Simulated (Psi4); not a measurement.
**wB97M-V/6-311+G(d,p) run of SiF4 (silicon tetrafluoride)**

What is the vertical ionisation energy of SiF4 (silicon tetrafluoride) at wB97M-V/6-311+G**? 

The results are computed with Psi4 1.11.

1 further run of the same task is left out (it didn't finish). Runs told in other sessions of the task aren't counted.

### 1 The structure to begin with

SiF4 has 5 atoms, charge 0, and is taken as a singlet. SMILES: `F[Si](F)(F)F`. The coordinates come from a PBE0-D4/def2-TZVP relaxation.

Bond lengths: F1–Si2 1.562 Å, Si2–F3 1.562 Å, Si2–F4 1.562 Å, Si2–F5 1.562 Å. Angles: F1–Si2–F3 109.5°, F1–Si2–F4 109.5°, F1–Si2–F5 109.5°, F3–Si2–F4 109.5°, F3–Si2–F5 109.5°, F4–Si2–F5 109.5°.

### 2 A single-point energy at wB97M-V/6-311+G(d,p)

File calc.py:

```python
import psi4

psi4.set_memory('2200 MB')
psi4.set_num_threads(1)
psi4.set_output_file('f4si.out', False)

geom = psi4.geometry("""
0 1
F
Si 1 1.561773
F 2 1.561777 1 109.46955
F 2 1.561773 1 109.472 3 -120.00035
F 2 1.561779 1 109.47197 3 120.00071
symmetry c1
no_reorient
no_com
""")

psi4.set_options({
    'basis': '6-311+G**',
    'puream': True,
    'e_convergence': 1e-09,
    'd_convergence': 1e-08,
    'scf_type': 'pk',
    'dft_radial_points': 99,
    'dft_spherical_points': 590,
})

result = psi4.energy("wb97m-v", molecule=geom)
print('E =', round(result, 9))
```

Started as:

```
$ python calc.py
```

f4si.out:

```text
[...]
  Running in c1 symmetry.
[...]
  Nuclear repulsion =  271.610953926185402
[...]
  Multiplicity = 1
[...]
  Nalpha       = 25
  Nbeta        = 25
[...]
    Number of basis functions: 118
[...]
   @RKS iter   1:  -689.00550421121204   -5.80818e-01   5.93992e-03 ADIIS/DIIS
[...]
   @RKS iter   9:  -689.14661029422973   -8.18545e-12   8.06037e-09 DIIS
[...]
    Orbital Energies [Eh]
    ---------------------
    Doubly Occupied:
       1A    -66.564345     2A    -24.952221     3A    -24.952220
       4A    -24.952219     5A    -24.952207     6A     -5.595883
       7A     -3.910739     8A     -3.910739     9A     -3.910739
      10A     -1.416243    11A     -1.379248    12A     -1.379246
      13A     -1.379245    14A     -0.751302    15A     -0.676947
      16A     -0.676945    17A     -0.676945    18A     -0.621134
      19A     -0.621131    20A     -0.608235    21A     -0.608235
      22A     -0.608234    23A     -0.569805    24A     -0.569804
      25A     -0.569804
[...]
  @RKS Final Energy:  -689.14661029422973
   => Energetics <=
    Nuclear Repulsion Energy =            271.6109539261854025
    One-Electron Energy =               -1498.3608984737938954
    Two-Electron Energy =                 584.5173196549945942
    DFT Exchange-Correlation Energy =     -47.1223678180477421
    Empirical Dispersion Energy =           0.0000000000000000
    VV10 Nonlocal Energy =                  0.2083824164319063
    Total Energy =                       -689.1466102942297312
[...]
 Multipole Moments:
 ------------------------------------------------------------------------------------
     Multipole            Electronic (a.u.)      Nuclear  (a.u.)        Total (a.u.)
 ------------------------------------------------------------------------------------
 L = 1.  Multiply by 2.5417464519 to convert [e a0] to [Debye]
 Dipole X            :         -0.0000102           -0.0000001           -0.0000104
 Dipole Y            :          0.0000013           -0.0000001            0.0000011
 Dipole Z            :         -0.0000089            0.0000001           -0.0000088
 Magnitude           :                                                    0.0000137
[...]
```

On the terminal:

```text
E = -689.146610294
```

Wall time 68 s (1 thread of AMD EPYC 7R32 (Zen 2), shared host); peak memory 0.88 GiB.

### 3 The doublet cation at the same level

File calc.inp:

```
memory 2200 MB

molecule {
  1 2
  F      0.143200    -0.791930     1.338460
  Si     0.000000     0.000000     0.000000
  F     -1.047100     1.144420     0.181750
  F     -0.477230    -0.967810    -1.129040
  F      1.381130     0.615320    -0.391170
  symmetry c1
  no_reorient
  no_com
}

set {
  basis                6-311+G**
  reference            uks
  puream               true
  e_convergence        1e-09
  d_convergence        1e-08
  scf_type             pk
  dft_radial_points    99
  dft_spherical_points 590
  maxiter              100
}

energy_value, wavefunction = energy('wb97m-v', return_wfn=True)
print_variables()
```

Started as:

```
$ psi4 -i calc.inp -o calc.out -n 1
```

calc.out:

```text
[...]
  Running in c1 symmetry.
[...]
  Nuclear repulsion =  271.610939525492370
[...]
  Multiplicity = 2
[...]
  Nalpha       = 25
  Nbeta        = 24
[...]
    Number of basis functions: 118
[...]
   @UKS iter   1:  -688.48824136543806   -6.35554e-02   3.88545e-03 DIIS/ADIIS
[...]
   @UKS iter  31:  -688.55833306573140   -1.64050e-10   9.91941e-09 DIIS
[...]
   @S^2 Observed:                7.575701863E-01
[...]
    Orbital Energies [Eh]
    ---------------------
    Alpha Occupied:
       1A    -66.855547     2A    -25.273955     3A    -25.273948
       4A    -25.273944     5A    -25.273934     6A     -5.886588
       7A     -4.201426     8A     -4.201419     9A     -4.201419
      10A     -1.721713    11A     -1.686482    12A     -1.686478
      13A     -1.686348    14A     -1.042234    15A     -0.974067
      16A     -0.974064    17A     -0.969005    18A     -0.934168
      19A     -0.914618    20A     -0.913088    21A     -0.913087
      22A     -0.902506    23A     -0.888137    24A     -0.870690
      25A     -0.870687
    Alpha Virtual:
[...]
  @UKS Final Energy:  -688.55833306573140
   => Energetics <=
    Nuclear Repulsion Energy =            271.6109395254923697
    One-Electron Energy =               -1483.4957924100051514
    Two-Electron Energy =                 569.9687886723529573
    DFT Exchange-Correlation Energy =     -46.8477766636357984
    Empirical Dispersion Energy =           0.0000000000000000
    VV10 Nonlocal Energy =                  0.2055078100642840
    Total Energy =                       -688.5583330657314036
  UHF NO Occupations:
  HONO-2 :   23  A 1.9986215
  HONO-1 :   24  A 1.9986213
[...]
 Multipole Moments:
 ------------------------------------------------------------------------------------
     Multipole            Electronic (a.u.)      Nuclear  (a.u.)        Total (a.u.)
 ------------------------------------------------------------------------------------
 L = 1.  Multiply by 2.5417464519 to convert [e a0] to [Debye]
 Dipole X            :          0.0000438            0.0000000            0.0000438
 Dipole Y            :          0.0000197           -0.0000000            0.0000197
 Dipole Z            :         -0.0000524           -0.0000000           -0.0000524
 Magnitude           :                                                    0.0000711
[...]
```

Wall time 4.3 min (1 thread of AMD EPYC 7R32 (Zen 2), shared host); peak memory 0.88 GiB.

### 4 Summary of results

At wB97M-V/6-311+G**:

| quantity | value |
| --- | --- |
| singlet SiF4: total energy | -689.14661 Eh |
| singlet SiF4: dipole moment | 0.00 D |
| singlet SiF4: HOMO energy | -15.51 eV |
| singlet SiF4: LUMO energy | 0.46 eV |
| singlet SiF4: HOMO–LUMO gap | 15.96 eV |
| doublet cation: total energy | -688.55833 Eh |
| doublet cation: HOMO energy (highest over α and β) | -22.61 eV |
| doublet cation: LUMO energy (lowest over α and β) | -16.53 eV |
| doublet cation: ⟨S²⟩ | 0.758 |
| vertical ionisation energy (to the doublet cation) | 16.008 eV |

What this shows: Removing an electron at fixed nuclei costs 16.01 eV (1545 kJ/mol). The negative HOMO energy of the first species, 15.51 eV, lies 0.50 eV below that difference.
